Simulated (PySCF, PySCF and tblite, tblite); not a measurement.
# C7H6N2: conformers and averaged spectra, part 4 of 4

PySCF and tblite. Atoms count from 0.

## 12. Couplings, conformer 4: B3LYP/6-31G*+pcJ-1

What the job is given:

```
{"job": {"xc": "B3LYP", "basis": {"default": "6-31G*", "H": "pcJ-1"}, "nuclei": ["H", "F", "P", "Si", "B"], "kind": "j"}, "charge": 0, "multiplicity": 1}
N     -2.252119     0.599319    -1.959170
C     -2.057681    -0.005298    -1.009755
C     -1.787864    -0.753632     0.193712
C     -0.717273    -0.044798     1.040322
C      0.545065     0.070241     0.303910
C      1.677051     0.686628     0.053792
C      2.593681     1.682652     0.284204
N      3.370191     2.509069     0.475955
C      1.375208    -0.553979    -0.766444
H     -2.716742    -0.851195     0.761745
H     -1.443288    -1.751910    -0.091829
H     -0.545132    -0.627130     1.952813
H     -1.061324     0.949894     1.339198
H      1.928405    -1.464410    -0.560799
H      1.087407    -0.437460    -1.805259
```

Standard output:

```text
coarse grid: 13448 points
cycle   1  E = -379.7112620043  dE =  1.525e+00  |g| = 5.957e-01  |ddm| = 4.271e+00
cycle   2  E = -379.3582990619  dE =  3.530e-01  |g| = 1.365e+00  |ddm| = 2.307e+00
cycle   3  E = -379.7989546427  dE = -4.407e-01  |g| = 1.547e-01  |ddm| = 1.599e+00
cycle   4  E = -379.8045793495  dE = -5.625e-03  |g| = 5.691e-02  |ddm| = 2.237e-01
cycle   5  E = -379.8051334465  dE = -5.541e-04  |g| = 3.644e-02  |ddm| = 1.002e-01
cycle   6  E = -379.8054438458  dE = -3.104e-04  |g| = 8.018e-03  |ddm| = 3.737e-02
cycle   7  E = -379.8054562218  dE = -1.238e-05  |g| = 3.126e-03  |ddm| = 1.031e-02
cycle   8  E = -379.8054583131  dE = -2.091e-06  |g| = 1.076e-03  |ddm| = 3.777e-03
final grid: 132672 points
cycle   9  E = -379.7364404126  dE = -3.117e-05  |g| = 5.629e-03  |ddm| = 2.828e-02
cycle  10  E = -379.7364348014  dE =  5.611e-06  |g| = 7.504e-03  |ddm| = 1.233e-02
cycle  11  E = -379.7364471968  dE = -1.240e-05  |g| = 2.876e-03  |ddm| = 8.406e-03
cycle  12  E = -379.7364490013  dE = -1.804e-06  |g| = 3.994e-04  |ddm| = 3.153e-03
cycle  13  E = -379.7364490280  dE = -2.672e-08  |g| = 1.915e-04  |ddm| = 4.930e-04
cycle  14  E = -379.7364490361  dE = -8.054e-09  |g| = 7.462e-05  |ddm| = 2.916e-04
cycle  15  E = -379.7364490376  dE = -1.551e-09  |g| = 1.150e-05  |ddm| = 9.585e-05
cycle  16  E = -379.7364490376  dE = -2.694e-11  |g| = 4.830e-06  |ddm| = 1.473e-05
converged SCF energy = -379.7364490376

Indirect spin-spin couplings (Hz)
  i      j    bonds     total        FC       PSO       DSO        SD
  9 H   10 H    2    -17.510   -17.168     1.960    -2.302         -
  9 H   11 H    3      4.450     4.440     0.308    -0.298         -
  9 H   12 H    3      3.287     3.290     0.336    -0.340         -
  9 H   13 H    5     -0.285     0.018     0.765    -1.068         -
  9 H   14 H    5     -0.484    -0.143     0.795    -1.136         -
 10 H   11 H    3      4.484     4.456     0.315    -0.287         -
 10 H   12 H    3     13.926    14.720     1.924    -2.718         -
 10 H   13 H    5      0.215     0.047    -0.358     0.526         -
 11 H   12 H    2    -20.102   -19.830     1.847    -2.119         -
 11 H   13 H    4     -2.096    -1.965     0.227    -0.359         -
 11 H   14 H    4     -2.106    -1.635     1.056    -1.527         -
 12 H   13 H    4     -1.201    -0.670     1.139    -1.670         -
 12 H   14 H    4     -1.583    -1.175     0.796    -1.204         -
 13 H   14 H    2      5.611     6.184     2.325    -2.897         -
```

Wall time 20 s (1 thread of Arm Neoverse V2, shared host); peak memory 0.85 GiB.

This run: HOMO -7.32 eV, LUMO -1.76 eV; dipole 5.93 D.

## 13. Couplings, conformer 5: B3LYP/6-31G*+pcJ-1

What the job is given:

```
{"job": {"xc": "B3LYP", "basis": {"default": "6-31G*", "H": "pcJ-1"}, "nuclei": ["H", "F", "P", "Si", "B"], "kind": "j"}, "charge": 0, "multiplicity": 1}
N      4.034362     0.510590     0.880105
C      2.962434     0.616924     0.499939
C      1.604944     0.729476     0.029548
C      0.730038    -0.390354     0.622523
C     -0.627319    -0.326747     0.077351
C     -1.930433    -0.396509     0.223370
C     -3.062023    -0.584814     0.978532
N     -4.016237    -0.736262     1.602219
C     -1.410401    -0.110001    -1.173801
H      1.214740     1.709055     0.320704
H      1.606948     0.666168    -1.062700
H      0.702974    -0.317690     1.713146
H      1.167894    -1.360723     0.360059
H     -1.519913     0.890904    -1.577107
H     -1.462423    -0.892027    -1.923468
```

Standard output:

```text
coarse grid: 13448 points
cycle   1  E = -379.7134771748  dE =  1.520e+00  |g| = 5.940e-01  |ddm| = 4.307e+00
cycle   2  E = -379.3614157166  dE =  3.521e-01  |g| = 1.363e+00  |ddm| = 2.380e+00
cycle   3  E = -379.8008508036  dE = -4.394e-01  |g| = 1.469e-01  |ddm| = 1.661e+00
cycle   4  E = -379.8058638359  dE = -5.013e-03  |g| = 5.608e-02  |ddm| = 1.956e-01
cycle   5  E = -379.8063567751  dE = -4.929e-04  |g| = 3.814e-02  |ddm| = 9.578e-02
cycle   6  E = -379.8066803322  dE = -3.236e-04  |g| = 8.120e-03  |ddm| = 3.862e-02
cycle   7  E = -379.8066944524  dE = -1.412e-05  |g| = 2.386e-03  |ddm| = 1.033e-02
cycle   8  E = -379.8066956031  dE = -1.151e-06  |g| = 1.079e-03  |ddm| = 3.272e-03
final grid: 132672 points
cycle   9  E = -379.7373389730  dE = -3.260e-05  |g| = 5.509e-03  |ddm| = 3.501e-02
cycle  10  E = -379.7373338279  dE =  5.145e-06  |g| = 7.310e-03  |ddm| = 1.225e-02
cycle  11  E = -379.7373455476  dE = -1.172e-05  |g| = 2.809e-03  |ddm| = 8.359e-03
cycle  12  E = -379.7373472727  dE = -1.725e-06  |g| = 4.232e-04  |ddm| = 3.160e-03
cycle  13  E = -379.7373473032  dE = -3.054e-08  |g| = 1.948e-04  |ddm| = 5.147e-04
cycle  14  E = -379.7373473116  dE = -8.396e-09  |g| = 7.784e-05  |ddm| = 2.987e-04
cycle  15  E = -379.7373473133  dE = -1.686e-09  |g| = 1.052e-05  |ddm| = 9.692e-05
cycle  16  E = -379.7373473133  dE = -1.637e-11  |g| = 6.424e-06  |ddm| = 1.419e-05
converged SCF energy = -379.7373473133

Indirect spin-spin couplings (Hz)
  i      j    bonds     total        FC       PSO       DSO        SD
  9 H   10 H    2    -17.476   -17.186     1.874    -2.164         -
  9 H   11 H    3      4.724     4.701     0.286    -0.263         -
  9 H   12 H    3     14.798    15.590     1.929    -2.720         -
  9 H   13 H    5      0.226     0.009    -0.414     0.630         -
  9 H   14 H    5     -0.175     0.081     0.682    -0.938         -
 10 H   11 H    3     13.720    14.513     1.921    -2.715         -
 10 H   12 H    3      3.815     3.797     0.328    -0.310         -
 10 H   13 H    5      0.287     0.004    -0.564     0.848         -
 11 H   12 H    2    -17.809   -17.560     1.802    -2.051         -
 11 H   13 H    4     -1.190    -0.737     0.916    -1.369         -
 11 H   14 H    4     -1.053    -0.538     1.086    -1.600         -
 12 H   13 H    4     -2.097    -1.678     0.958    -1.377         -
 12 H   14 H    4     -1.744    -1.683     0.093    -0.154         -
 13 H   14 H    2      5.140     5.726     2.377    -2.963         -
```

Wall time 20 s (1 thread of Arm Neoverse V2, shared host); peak memory 0.89 GiB.

In short: HOMO -7.49 eV, LUMO -1.89 eV; dipole 2.88 D.

## 14. Boltzmann average: properties at PBE0/pcSseg-1

What the job is given:

```
{"job": {"study": "conf", "smiles": "N#CCCC1=C(C#N)C1", "search": {"seed": 8774, "n_embed": 90, "ff_keep": 18, "window": 3.0, "nmax": 10, "temps": [250, 273.15, 298.15, 323.15, 373.15], "t_ref": 298.15, "order": 0.002}, "level": {"nmr": {"xc": "PBE0", "basis": "pcSseg-1"}, "j": {"xc": "B3LYP", "basis": {"default": "6-31G*", "H": "pcJ-1"}, "nuclei": ["H", "F", "P", "Si", "B"]}}, "kind": "conf"}, "charge": 0, "multiplicity": 1}
N     -3.932445    -0.842755     0.747671
C     -2.798758    -0.861157     0.607603
C     -1.369920    -0.848926     0.421294
C     -0.906195     0.523517    -0.092155
C      0.545654     0.569326    -0.258312
C      1.718324    -0.016678    -0.173335
C      2.513677    -1.095821     0.123120
N      3.177146    -2.001669     0.372448
C      1.700825     1.416708    -0.671052
H     -0.888213    -1.077776     1.376397
H     -1.100334    -1.631582    -0.293646
H     -1.210113     1.310561     0.607605
H     -1.384582     0.749649    -1.051984
H      1.878591     1.609692    -1.723081
H      2.051929     2.204898    -0.014486
```

Standard output:

```text
conformer  sym    E(xTB)   E(DFT)   G(298.15 K)  weight  dipole/D
    1     Cs      0.000    0.000    0.000   0.4190    3.506
    2     C1      0.299    0.675    0.410   0.2096    6.592
    3     C1      0.859    1.264    0.670   0.1352    4.201
    4     C1      0.681    1.110    0.732   0.1219    6.157
    5     C1      0.909    1.227    0.769   0.1144    3.032

mean shielding (ppm) by class
class atoms           250 K   273.15 K   298.15 K   323.15 K   373.15 K
  0 N  0            -35.404     -35.52    -35.627    -35.719    -35.865
  1 C  1             64.349     64.348     64.346     64.345     64.342
  2 C  2            170.747    170.703    170.661    170.625    170.568
  3 C  3             155.76    155.924     156.08    156.216    156.435
  4 C  4             40.923     40.999     41.067     41.122     41.205
  5 C  5             90.916      90.81     90.711     90.626     90.491
  6 C  6             71.461     71.454     71.447      71.44      71.43
  7 N  7            -85.924    -86.012    -86.095    -86.165    -86.278
  8 C  8            169.529    169.571    169.609    169.641    169.689
  9 H  9,10          29.044     29.053     29.062      29.07     29.082
 10 H  11,12         28.638     28.639     28.639      28.64      28.64
 11 H  13,14         30.085     30.082      30.08     30.077     30.073
```

The search (ETKDG and KDG, MMFF94s, GFN2-xTB) embedded 90 structures, kept 6 distinct ones after the force field and 5 after xTB; 5 were carried on (window 3.0 kcal/mol at the search's own energies). Energies: PBE0/pcSseg-1 with D3(BJ).

Conformer by conformer (298 K):

| no. | group | mirror pair | ΔE xTB | ΔE DFT | ΔG | weight (%) | μ (D) | C1–C2–C3–C4 (°) | C2–C3–C4–C8 (°) | A, B, C (GHz) |
| --- | --- | --- | --- | --- | --- | --- | --- | --- | --- | --- |
| 1 | Cs | no | 0.00 | 0.00 | 0.00 | 41.9 | 3.51 | 179 | 180 | 3.39, 0.77, 0.63 |
| 2 | C1 | yes | 0.30 | 0.68 | 0.41 | 21.0 | 6.59 | 66 | -166 | 2.15, 1.23, 0.93 |
| 3 | C1 | yes | 0.86 | 1.26 | 0.67 | 13.5 | 4.20 | 62 | -77 | 3.77, 0.83, 0.77 |
| 4 | C1 | yes | 0.68 | 1.11 | 0.73 | 12.2 | 6.16 | -61 | -27 | 3.49, 0.83, 0.78 |
| 5 | C1 | yes | 0.91 | 1.23 | 0.77 | 11.4 | 3.03 | -176 | 42 | 5.82, 0.61, 0.57 |

Energies in kcal/mol. ΔG holds xTB vibrations and rotation, symmetry numbers and mirror pairs.

Weights (%) by temperature:

```
no.  250 K  273 K  298 K  323 K  373 K
  1   51.0   46.2   41.9   38.3   32.6
  2   20.0   20.6   21.0   21.1   21.1
  3   10.0   11.8   13.5   15.1   17.8
  4    9.9   11.1   12.2   13.1   14.6
  5    9.1   10.3   11.4   12.4   13.9
```

How the weights hang on the way they are made:

| scheme | 1 | 2 | 3 | 4 | 5 | mean μ (D) |
| --- | --- | --- | --- | --- | --- | --- |
| DFT free energy | 42 | 21 | 14 | 12 | 11 | 4.52 |
| DFT energy, symmetry counted | 41 | 26 | 10 | 13 | 10 | 4.67 |
| DFT energy alone | 58 | 19 | 7 | 9 | 7 | 4.33 |
| xTB energy, symmetry counted | 27 | 32 | 13 | 17 | 12 | 4.98 |
| xTB free energy | 27 | 26 | 18 | 16 | 13 | 4.80 |
| lowest conformer only | 100 | 0 | 0 | 0 | 0 | 3.51 |
| equal weights | 20 | 20 | 20 | 20 | 20 | 4.70 |
| conformers found from three starts alone | 0 | 0 | 0 | 0 | 100 | 3.03 |

Shifts against references run at the same level (13C TMS 186.9, 15N NH3 267.7, 1H TMS 31.72 ppm of shielding), by class of atoms, at 298 K:

```csv
atoms,environment,no. 1,no. 2,no. 3,average
C4,fully substituted alkene carbon,146.8,145.7,147.4,145.9
C1,nitrile carbon,122.6,122.6,122.7,122.6
C6,nitrile carbon,115.4,115.4,115.7,115.5
C5,fully substituted alkene carbon,95.0,97.0,98.8,96.2
C3,allylic sp3 CH2,32.4,31.7,28.0,30.8
C8,three-membered-ring carbon,17.7,17.9,18.8,17.3
C2,sp3 CH2 α to a nitrile,15.8,16.5,17.4,16.3
"H11, H12",hydrogen on an allylic sp3 CH2,3.10,3.00,3.11,3.08
"H9, H10",hydrogen on an sp3 CH2 α to a nitrile,2.74,2.70,2.44,2.65
"H13, H14",hydrogen on a three-membered-ring carbon,1.61,1.67,1.83,1.64
N7,nitrile nitrogen,352.9,354.0,355.3,353.8
N0,nitrile nitrogen,302.1,303.8,305.3,303.4
```

Couplings (Hz, B3LYP/6-31G*+pcJ-1; one pair named for each class), from conformers that hold 100 % of the weight:

```
   pair  bonds  no. 1  no. 2  no. 3  average
H11–H12      2  -23.8  -22.2  -13.0    -20.9
 H9–H10      2  -17.9  -17.5  -17.6    -17.7
H13–H14      2    4.9    5.2    4.8      5.0
 H9–H12      3   13.8    2.9    4.1      9.1
 H9–H11      3    4.1    9.6    9.3      6.6
H11–H13      4   -1.9   -1.7   -0.8     -1.6
H11–H14      4   -1.4   -1.2   -1.2     -1.4
```

Effective distances for nuclear Overhauser effects, ⟨r⁻⁶⟩^(−1/6) over all pairs of two classes (Å): H9···H11 2.65; H11···H13 3.70; H9···H13 4.22.

## 15. What came out

What follows sums up all 4 parts.

| quantity | value |
| --- | --- |
| conformers | 5; the first in weight is no. 1 (Cs), 42 % at 298 K |
| root-mean-square dipole | 4.72 D |
| averaged 13C shifts (PBE0/pcSseg-1) | 145.9, 122.6, 115.5, 96.2, 30.8, 17.3, 16.3 ppm |
| averaged 1H shifts (PBE0/pcSseg-1) | 3.08, 2.65, 1.64 ppm |

What this shows: At 298 K conformer 1 holds 42 % of the ensemble (51 % at 250 K, 33 % at 373 K). Among conformers over 5 %, C4 differs by 4.4 ppm, while the average moves by 0.3 ppm from 250 to 373 K. Among vicinal couplings, H9–H12 differs most between the conformers listed (13.8 for no. 1, 2.9 for no. 2, 4.1 for no. 3; average 9.1 Hz).
